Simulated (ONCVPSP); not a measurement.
# Lead: generating and testing an ONCV potential

Do these settings give a usable potential? It is generated, then checked for transferability, scattering, ghosts and hardness.

The numbers are computed with ONCVPSP 4.0.1.1 (patched build) (PBE, scalar-relativistic, spin-unpolarised reference atom).

## Step 1: The atom and the settings

The settings as typed:

```
element                 : lead (Pb, Z = 82)
type                    : optimised norm-conserving Vanderbilt (ONCV)
frozen core             : [Kr] 4d10 4f14
valence charge          : 22
reference configuration : 5s2 5p6 5d10 6s2 6p2
partial waves           : 5s+6s: rc 1.25 bohr, ncon 4, nbas 9, qcut 9.6 1/bohr, 2 projectors; 5p+6p: rc 1.90 bohr, ncon 4, nbas 8, qcut 7.2 1/bohr, 3 projectors, debl 3.6 Ha; 5d: rc 1.40 bohr, ncon 4, nbas 9, qcut 6.4 1/bohr, 3 projectors, debl 2.7 Ha
local potential         : polynomial inside 0.95 bohr (lpopt 2, dvloc0 0 Ha)
core correction         : Teter function, fcfact 5.5, rcfact 1.55
```

The outer shells as boxes (Hund's rule for the drawing; the calculation is spin-unpolarised):

```
[Kr] core
4d [↑↓][↑↓][↑↓][↑↓][↑↓]
4f [↑↓][↑↓][↑↓][↑↓][↑↓][↑↓][↑↓]
5s [↑↓]
5p [↑↓][↑↓][↑↓]
5d [↑↓][↑↓][↑↓][↑↓][↑↓]
6s [↑↓]
6p [↑ ][↑ ][  ]
```

The nodes and maxima of the atom's own shells, from an earlier all-electron run, set the scale for the radii.

All-electron outer shells of the reference configuration (PBE, scalar-relativistic, ld1.x):

```
shell  level (eV)  outermost node (bohr)  outermost maximum (bohr)
   4d     -402.09                   0.19                      0.39
   5s     -144.16                   0.45                      0.79
   4f     -132.89                      –                      0.35
   5p      -85.83                   0.49                      0.88
   5d      -21.18                   0.52                      1.07
   6s      -12.04                   1.01                      1.95
   6p       -3.50                   1.18                      2.67
```

## Step 2: Generating the potential

Pb.dat reads:

```
# ATOM AND REFERENCE CONFIGURATION
# atsym  z   nc   nv     iexc    psfile
  Pb 82.00   10    5        4      upf
#
#   n    l    f
    1    0    2.00
    2    0    2.00
    2    1    6.00
    3    0    2.00
    3    1    6.00
    3    2   10.00
    4    0    2.00
    4    1    6.00
    4    2   10.00
    4    3   14.00
    5    0    2.00
    5    1    6.00
    5    2   10.00
    6    0    2.00
    6    1    2.00
#
# PSEUDOPOTENTIAL AND OPTIMIZATION
# lmax
    2
#
#   l,   rc,      ep,       ncon, nbas, qcut
    0    1.25    0.00    4    9    9.60
    1    1.90    0.00    4    8    7.20
    2    1.40    0.00    4    9    6.40
#
# LOCAL POTENTIAL
# lloc, lpopt,  rc(5),   dvloc0
    4    2    0.95    0.00
#
# VANDERBILT-KLEINMAN-BYLANDER PROJECTORs
# l, nproj, debl
    0    2    1.80
    1    3    3.60
    2    3    2.70
#
# MODEL CORE CHARGE
# icmod, fcfact, rcfact
    3    5.50    1.55
#
# LOG DERIVATIVE ANALYSIS
# epsh1, epsh2, depsh
   -7.00    5.00    0.04
#
# OUTPUT GRID
# rlmax, drl
    6.00    0.01
#
# TEST CONFIGURATIONS
# ncnf
    4
# nvcnf
#   n    l    f
    5
    5    0    2.00
    5    1    6.00
    5    2   10.00
    6    0    2.00
    6    1    1.00
#
    5
    5    0    2.00
    5    1    6.00
    5    2   10.00
    6    0    2.00
    6    1    0.00
#
    5
    5    0    2.00
    5    1    6.00
    5    2   10.00
    6    0    1.00
    6    1    0.00
#
    5
    5    0    1.00
    5    1    6.00
    5    2   10.00
    6    0    2.00
    6    1    2.00
#
```

Launch:

```bash
$ oncvpsp.x < Pb.dat > Pb.out
```

What the program wrote to Pb.out (without the consistency checks and plot data):

```text
ONCVPSP  (Optimized Norm-Conservinng Vanderbilt PSeudopotential)
scalar-relativistic version 4.0.1.1, modified

#   n    l    f        energy (Ha)
    1    0    2.00    -3.2390345E+03
    2    0    2.00    -5.7932867E+02
    2    1    6.00    -4.9682245E+02
    3    0    2.00    -1.3906926E+02
    3    1    6.00    -1.1541788E+02
    3    2   10.00    -9.1324673E+01
    4    0    2.00    -3.1486560E+01
    4    1    6.00    -2.3737587E+01
    4    2   10.00    -1.4776623E+01
    4    3   14.00    -4.8836788E+00
    5    0    2.00    -5.2978488E+00
    5    1    6.00    -3.1543832E+00
    5    2   10.00    -7.7824862E-01
    6    0    2.00    -4.4247095E-01
    6    1    2.00    -1.2853929E-01

Reference configufation results
  iterations    22
  all-electron total energy (Ha)   -2.08819075D+04

Begin loop to  construct optimized pseudo wave functions
and semi-local pseudopoentials for all angular momenta

Calculating optimized projector #   1

 for l=   0

    Fraction of norm inside rc  0.917642
    Optimizing pswf for qcut=   9.59 a_B^-1,  ecut=  46.01 Ha
    Residual kinetic energy error=  1.84D-05 Ha

    Energy error per electron        Cutoff
         Ha          eV             Ha
         0.01000     0.27211       30.47
         0.00100     0.02721       36.98
         0.00010     0.00272       42.11
         0.00001     0.00027       61.52

Calculating optimized projector #   2

 for l=   0

    Fraction of norm inside rc  0.062030
    Optimizing pswf for qcut=   9.59 a_B^-1,  ecut=  46.01 Ha
    Residual kinetic energy error=  1.48D-05 Ha

    Energy error per electron        Cutoff
         Ha          eV             Ha
         0.01000     0.27211       27.29
         0.00100     0.02721       35.40
         0.00010     0.00272       41.45
         0.00001     0.00027       49.18

   Wellstate for l =  1  n =  8
     eigenvalue =   3.4715
     asymptotic potential =   3.9715
     half-point radius =  3.4619

Calculating optimized projector #   1

 for l=   1

    Fraction of norm inside rc  0.988436
    Optimizing pswf for qcut=   7.19 a_B^-1,  ecut=  25.85 Ha
    Residual kinetic energy error=  1.18D-06 Ha

    Energy error per electron        Cutoff
         Ha          eV             Ha
         0.01000     0.27211       14.91
         0.00100     0.02721       18.50
         0.00010     0.00272       21.32
         0.00001     0.00027       23.65

Calculating optimized projector #   2

 for l=   1

    Fraction of norm inside rc  0.096230
    Optimizing pswf for qcut=   7.19 a_B^-1,  ecut=  25.85 Ha
    Residual kinetic energy error=  2.09D-07 Ha

    Energy error per electron        Cutoff
         Ha          eV             Ha
         0.01000     0.27211       11.13
         0.00100     0.02721       15.37
         0.00010     0.00272       18.72
         0.00001     0.00027       21.38

Calculating optimized projector #   3

 for l=   1

    Fraction of norm inside rc  0.122650
    Optimizing pswf for qcut=   7.19 a_B^-1,  ecut=  25.85 Ha
    Residual kinetic energy error=  2.17D-05 Ha

    Energy error per electron        Cutoff
         Ha          eV             Ha
         0.01000     0.27211       14.18
         0.00100     0.02721       17.94
         0.00010     0.00272       20.57
         0.00001     0.00027       37.07

   Wellstate for l =  2  n =  7
     eigenvalue =   1.9218
     asymptotic potential =   2.4218
     half-point radius =  3.7612

   Wellstate for l =  2  n =  8
     eigenvalue =   4.6218
     asymptotic potential =   5.1218
     half-point radius =  3.3055

Calculating optimized projector #   1

 for l=   2

    Fraction of norm inside rc  0.641347
    Optimizing pswf for qcut=   6.41 a_B^-1,  ecut=  20.57 Ha
    Residual kinetic energy error=  4.30D-03 Ha

    Energy error per electron        Cutoff
         Ha          eV             Ha
         0.01000     0.27211       18.79
         0.00100     0.02721       34.05
         0.00010     0.00272      136.81
         0.00001     0.00027      160.48

Calculating optimized projector #   2

 for l=   2

    Fraction of norm inside rc  0.062274
    Optimizing pswf for qcut=   6.41 a_B^-1,  ecut=  20.57 Ha
    Residual kinetic energy error=  2.45D-03 Ha

    Energy error per electron        Cutoff
         Ha          eV             Ha
         0.01000     0.27211       17.44
         0.00100     0.02721       22.55
         0.00010     0.00272       39.85
         0.00001     0.00027      104.64

Calculating optimized projector #   3

 for l=   2

    Fraction of norm inside rc  0.054607
    Optimizing pswf for qcut=   6.41 a_B^-1,  ecut=  20.57 Ha
    Residual kinetic energy error=  7.59D-03 Ha

    Energy error per electron        Cutoff
         Ha          eV             Ha
         0.01000     0.27211       19.85
         0.00100     0.02721       24.87
         0.00010     0.00272       42.16
         0.00001     0.00027       94.34

Construct Vanderbilt / Kleinmman-Bylander projectors

B matrix Hermiticity error, ll=   0
   1   2    1.2150E-03

  Orthonormal projector coefficients  1.6733E+01  1.9407E+00

B matrix Hermiticity error, ll=   1
   1   2    4.1261E-04
   1   3    1.1470E-03
   2   3   -2.1353E-04

  Orthonormal projector coefficients  8.2902E+00  2.4886E+00  1.9984E-01

B matrix Hermiticity error, ll=   2
   1   2   -3.9973E-04
   1   3    7.6048E-04
   2   3    1.8237E-04

  Orthonormal projector coefficients  1.6277E+01  6.0992E+00  1.8313E+00

Model core correction analysis
  based on d2Exc/dn_idn_j

d2excae - all-electron derivatives

   -3.133266D-02   -2.694510D-02   -1.582509D-02   -2.160550D-03
   -1.057068D-03
   -2.694516D-02   -2.624638D-02   -1.875850D-02   -2.895674D-03
   -1.066336D-03
   -1.582516D-02   -1.875854D-02   -1.948456D-02   -8.700661D-03
   -3.283317D-03
   -2.160511D-03   -2.895529D-03   -8.700208D-03   -2.307774D-02
   -1.701711D-02
   -1.057075D-03   -1.066297D-03   -3.282864D-03   -1.701558D-02
   -2.264537D-02

d2excps - pseudofunction derivatives with no core correction

   -4.420035D-02   -3.671054D-02   -1.959183D-02   -3.561466D-03
   -1.630334D-03
   -3.671105D-02   -3.241807D-02   -2.053000D-02   -4.183773D-03
   -1.524741D-03
   -1.959227D-02   -2.053011D-02   -2.071938D-02   -9.056470D-03
   -3.384572D-03
   -3.561553D-03   -4.183695D-03   -9.056011D-03   -2.325435D-02
   -1.709799D-02
   -1.630398D-03   -1.524730D-03   -3.384118D-03   -1.709647D-02
   -2.267784D-02

rms 2nd derivative error    4.191540E-03

rmatch, rhocmatch    0.7185   29.2398

Teter function model core charge with specified parameters

d2excps - pseudofunction derivatives with core correction

   -2.465960D-02   -2.142206D-02   -1.361683D-02   -1.978221D-03
   -8.191917D-04
   -2.142209D-02   -2.022711D-02   -1.561560D-02   -2.984589D-03
   -8.999947D-04
   -1.361682D-02   -1.561556D-02   -1.803704D-02   -8.720288D-03
   -3.197800D-03
   -1.978175D-03   -2.984455D-03   -8.719836D-03   -2.301501D-02
   -1.700357D-02
   -8.191871D-04   -8.999495D-04   -3.197346D-03   -1.700205D-02
   -2.263313D-02

rms 2nd derivative error    2.635487E-03

Pseudoatom total energy -195.736287

Diagnostic tests using Vanderbilt-Kleinman-Bylander pseudopotentials
  1 or more projectors used as specified by nproj input data

   l    rcore       rmatch      e in        delta e   norm test  slope test

   0   1.2532183   1.2912687  -5.2978488   0.0000084   1.0003407   1.0003379
   0   1.2532183   1.2912687  -0.4424710   0.0000243   1.0001102   1.0000880

   1   1.9049579   1.9627965  -3.1543832   0.0000048   1.0002811   1.0002623
   1   1.9049579   1.9627965  -0.1285393   0.0000030   1.0000351   1.0000243
   1   1.9049579   1.9627965   3.4714607   0.0000138   1.0004085   1.0004085

   2   1.4040687   1.4466993  -0.7782486   0.0000045   1.0001746   1.0002114
   2   1.4040687   1.4466993   1.9217514   0.0000407   1.0005101   1.0005101
   2   1.4040687   1.4466993   4.6217514   0.0002255   1.0005946   1.0005946

 Testing for bound ghosts
   n   l    E NL Schr. Eq   E Basis Diag.   E Cutoff

   1   0       -5.297840       -5.297840    223.23
   2   0       -0.442447       -0.355092    223.23

   2   1       -3.154378       -3.154374    109.88
   3   1       -0.128536       -0.096585    109.88

   3   2       -0.778244       -0.776887    281.15

 Testing for highly-localized positive-energy ghosts
       l    <radius>/rc     E Basis Diag.   E Cutoff

       0        0.693493       14.568184    223.23  WARNING - GHOST(+)

Test configuration 0

   n   l     f        eae           eps        diff
   1   0  2.0000-3239.03445423
   2   0  2.0000 -579.32866961
   2   1  6.0000 -496.82245232
   3   0  2.0000 -139.06925552
   3   1  6.0000 -115.41787571
   3   2 10.0000  -91.32467310
   4   0  2.0000  -31.48655995
   4   1  6.0000  -23.73758743
   4   2 10.0000  -14.77662339
   4   3 14.0000   -4.88367876
   5   0  2.0000   -5.29784881   -5.29784041    8.40D-06
   5   1  6.0000   -3.15438321   -3.15437842    4.79D-06
   5   2 10.0000   -0.77824862   -0.77824415    4.48D-06
   6   0  2.0000   -0.44247095   -0.44244670    2.43D-05
   6   1  2.0000   -0.12853929   -0.12853632    2.97D-06

    Total energies and differences
      AE_ref= -2.08819075D+04  AE_tst= -2.08819075D+04  dif=  0.00D+00
      PS_ref= -1.95736287D+02  PS_tst= -1.95736287D+02  dif= -7.39D-13
      PSP excitation error=  7.39D-13

Test configuration 1

   n   l     f        eae           eps        diff
   1   0  2.0000-3239.31894274
   2   0  2.0000 -579.61223514
   2   1  6.0000 -497.10609266
   3   0  2.0000 -139.35262244
   3   1  6.0000 -115.70125137
   3   2 10.0000  -91.60800694
   4   0  2.0000  -31.76984434
   4   1  6.0000  -24.02086295
   4   2 10.0000  -15.05986909
   4   3 14.0000   -5.16689211
   5   0  2.0000   -5.58083460   -5.58120752   -3.73D-04
   5   1  6.0000   -3.43752466   -3.43779463   -2.70D-04
   5   2 10.0000   -1.06031038   -1.06028228    2.81D-05
   6   0  2.0000   -0.70661687   -0.70661334    3.53D-06
   6   1  1.0000   -0.36222222   -0.36223501   -1.28D-05

    Total energies and differences
      AE_ref= -2.08819075D+04  AE_tst= -2.08816658D+04  dif=  2.42D-01
      PS_ref= -1.95736287D+02  PS_tst= -1.95494520D+02  dif=  2.42D-01
      PSP excitation error= -1.13D-04

Test configuration 2

   n   l     f        eae           eps        diff
   1   0  2.0000-3239.65592507
   2   0  2.0000 -579.94728826
   2   1  6.0000 -497.44129063
   3   0  2.0000 -139.68721944
   3   1  6.0000 -116.03586365
   3   2 10.0000  -91.94254402
   4   0  2.0000  -32.10419988
   4   1  6.0000  -24.35518634
   4   2 10.0000  -15.39411758
   4   3 14.0000   -5.50105429
   5   0  2.0000   -5.91422626   -5.91538190   -1.16D-03
   5   1  6.0000   -3.77095058   -3.77179850   -8.48D-04
   5   2 10.0000   -1.39084196   -1.39079485    4.71D-05
   6   0  2.0000   -1.00851265   -1.00859302   -8.04D-05

    Total energies and differences
      AE_ref= -2.08819075D+04  AE_tst= -2.08811717D+04  dif=  7.36D-01
      PS_ref= -1.95736287D+02  PS_tst= -1.95000151D+02  dif=  7.36D-01
      PSP excitation error= -3.93D-04

Test configuration 3

   n   l     f        eae           eps        diff
   1   0  2.0000-3240.10002336
   2   0  2.0000 -580.38714100
   2   1  6.0000 -497.88124369
   3   0  2.0000 -140.12685362
   3   1  6.0000 -116.47550149
   3   2 10.0000  -92.38198669
   4   0  2.0000  -32.54357021
   4   1  6.0000  -24.79442974
   4   2 10.0000  -15.83313271
   4   3 14.0000   -5.93987984
   5   0  2.0000   -6.35113799   -6.35328734   -2.15D-03
   5   1  6.0000   -4.20697571   -4.20844257   -1.47D-03
   5   2 10.0000   -1.81672019   -1.81656240    1.58D-04
   6   0  1.0000   -1.37769866   -1.37807853   -3.80D-04

    Total energies and differences
      AE_ref= -2.08819075D+04  AE_tst= -2.08799807D+04  dif=  1.93D+00
      PS_ref= -1.95736287D+02  PS_tst= -1.93808433D+02  dif=  1.93D+00
      PSP excitation error= -1.05D-03

Test configuration 4

   n   l     f        eae           eps        diff
   1   0  2.0000-3239.75583058
   2   0  2.0000 -580.02059388
   2   1  6.0000 -497.51526284
   3   0  2.0000 -139.75225803
   3   1  6.0000 -116.10087597
   3   2 10.0000  -92.00737973
   4   0  2.0000  -32.16406070
   4   1  6.0000  -24.41372725
   4   2 10.0000  -15.45017186
   4   3 14.0000   -5.55175791
   5   0  1.0000   -5.89404870   -5.90386362   -9.81D-03
   5   1  6.0000   -3.72093410   -3.73239635   -1.15D-02
   5   2 10.0000   -1.27902897   -1.27793037    1.10D-03
   6   0  2.0000   -0.79978250   -0.80005232   -2.70D-04
   6   1  2.0000   -0.41781525   -0.41835410   -5.39D-04

    Total energies and differences
      AE_ref= -2.08819075D+04  AE_tst= -2.08763228D+04  dif=  5.58D+00
      PS_ref= -1.95736287D+02  PS_tst= -1.90142293D+02  dif=  5.59D+00
      PSP excitation error= -9.30D-03
```

Wall time 8.6 s (1 thread of Neoverse-N1, shared host).

All-electron and pseudo partial waves u(r) = r·R(r), from the program's wave files:

```
r (bohr)    5d AE   5d PS
   0.095   0.3339  0.0034
   0.190  -0.0414  0.0252
   0.285  -0.4510  0.0774
   0.380  -0.4433  0.1666
   0.475  -0.1719  0.2927
   0.570   0.1707  0.4447
   0.665   0.4781  0.6029
   0.760   0.7111  0.7492
   0.855   0.8651  0.8708
   0.950   0.9503  0.9549
   1.045   0.9822  0.9911
   1.140   0.9756  0.9823
   1.235   0.9429  0.9447
   1.330   0.8937  0.8936
   1.425   0.8351  0.8349
   1.520   0.7721  0.7720
   1.615   0.7082  0.7081
   1.710   0.6456  0.6455
   1.805   0.5857  0.5856
   1.900   0.5293  0.5293
   1.995   0.4770  0.4769
   2.090   0.4288  0.4287
   2.185   0.3847  0.3846
   2.280   0.3445  0.3445
   2.375   0.3082  0.3082
   2.470   0.2754  0.2754
```

Densities times 4π (e/bohr³); a dash where the program caps the true core:

```
r (bohr)  pseudo valence  true core  model core
   0.095           1.573          –       157.2
   0.285           9.908          –       130.6
   0.475           22.07          –       89.53
   0.665           28.42      49.88       49.89
   0.855           24.94      7.702       21.97
   1.045           16.77      1.325        7.27
   1.235            9.41     0.2536       1.635
   1.425           5.086    0.05257       0.193
   1.615           2.837    0.01152    0.002842
   1.805           1.675   0.002627    0.003069
   1.995           1.048  0.0006191    0.001734
   2.185           0.688  0.0001494   3.541e-05
   2.375          0.4686  3.684e-05   0.0001317
```

## Step 3: Transferability, from the output's test configurations

The tests as a table, with energies relative to 5s2 5p6 5d10 6s2 6p2.

| valence configuration | charge | ΔE all-electron (eV) | error AE − PS (meV) |
| --- | --- | --- | --- |
| 5s2 5p6 5d10 6s2 6p1 | +1 | 6.576 | -3.1 |
| 5s2 5p6 5d10 6s2 6p0 | +2 | 20.021 | -11 |
| 5s2 5p6 5d10 6s1 6p0 | +3 | 52.431 | -29 |
| 5s1 5p6 5d10 6s2 6p2 | +1 | 151.967 | -253 |

## Step 4: Logarithmic derivatives

Taken from the files of the generation run. The phase is arctan(r·R′/R) of the radial function R, unwrapped, with energies in Ha. A pole is an energy at which the radial function vanishes at the test radius. The pseudo phase is shifted by a multiple of π to meet the all-electron one at the reference energy. Levels narrower than the energy grid can be missing from the poles. The last column is the largest difference on the grid between −0.5 and +0.5 Ha.

| channel | radius (bohr) | reference (Ha) | poles AE | poles PS | window around the reference with phases within 0.05 rad (Ha) | largest difference near zero (rad) |
| --- | --- | --- | --- | --- | --- | --- |
| s | 1.27 | -0.44 | -4.08 | -4.08 | the whole range | 0.000 |
| p | 1.93 | -0.13 | -3.04, 3.79 | -3.04, 3.79 | the whole range | 0.000 |
| d | 1.42 | -0.78 | 1.34 | 1.34 | the whole range | 0.000 |

Phases (rad) along the scan:

```
E (Ha)    s AE    s PS    p AE    p PS
 -6.96   0.462   0.462   1.393   1.393
 -6.32  -0.490  -0.490   1.379   1.379
 -5.68  -1.149  -1.149   1.362   1.362
 -5.04  -1.403  -1.403   1.337   1.337
 -4.40  -1.528  -1.528   1.297   1.297
 -3.76  -1.606  -1.606   1.189   1.189
 -3.12  -1.663  -1.663  -1.464  -1.464
 -2.48  -1.712  -1.712  -1.793  -1.793
 -1.84  -1.759  -1.759  -1.897  -1.897
 -1.20  -1.807  -1.807  -2.033  -2.033
 -0.56  -1.863  -1.863  -2.314  -2.314
  0.08  -1.932  -1.932  -3.086  -3.086
  0.72  -2.025  -2.025  -4.022  -4.022
  1.36  -2.162  -2.162  -4.382  -4.382
  2.00  -2.381  -2.382  -4.533  -4.533
  2.64  -2.749  -2.752  -4.618  -4.618
  3.28  -3.275  -3.282  -4.675  -4.675
  3.92  -3.756  -3.764  -4.721  -4.721
  4.56  -4.061  -4.068  -4.763  -4.763
```

## Step 5: Convergence and ghost test

From the same output: the cutoffs (Ha) at which the residual kinetic energy of the hardest occupied pseudo-wave falls to 1 and 0.1 mHa per electron are 37 Ha and 137 Ha.

The program's own ghost test: no bound ghost flagged; GHOST(+) flagged for s at 396.4 eV.

Cutoff (Ha) at which the first wave of each channel reaches a given error (Ha per electron):

```
  error     s     p      d
1.0e-02  30.5  14.9   18.8
3.2e-03  33.9  16.7   21.4
1.0e-03  37.0  18.5   34.0
3.2e-04  39.6  20.0   70.5
1.0e-04  42.1  21.3  136.8
3.2e-05  44.5  22.5  151.0
1.0e-05  61.5  23.6  160.5
```

## Step 6: Summary of results

| quantity | value |
| --- | --- |
| cutoffs for 1 and 0.1 mHa per electron, occupied waves | 37 Ha and 137 Ha |
| bound ghosts | none found |
| GHOST(+) flags | s at 396 eV |
| largest test error (AE − PS) | -253 meV, for 5s1 5p6 5d10 6s2 6p2 |
| largest phase difference near zero energy, channels read | 0.000 rad |
| rms error of d²Exc/dn², without and with the model core | 4.19 and 2.64 mHa |

**Reading.** By total energies transferability is fair for so large an energy: the largest error is 253 meV on 152.0 eV, for 5s1 5p6 5d10 6s2 6p2. That test lies far up in energy; among those under 40 eV, nearer to bonding, the largest error is 11 meV. It counts as hard, with 37 Ha needed at the looser tolerance. The tighter tolerance needs 137 Ha, and converged work needs a cutoff nearer that. The program's ghost test flags no bound state. Near zero energy the phases of the channels with partial waves agree within 0.001 rad. The program also flags highly localised states, GHOST(+) (s). Note that the frozen 4f shell (-133 eV) lies hardly deeper, if at all, than the valence 5s shell (-144 eV). All of this concerns the isolated atom, not yet a solid.
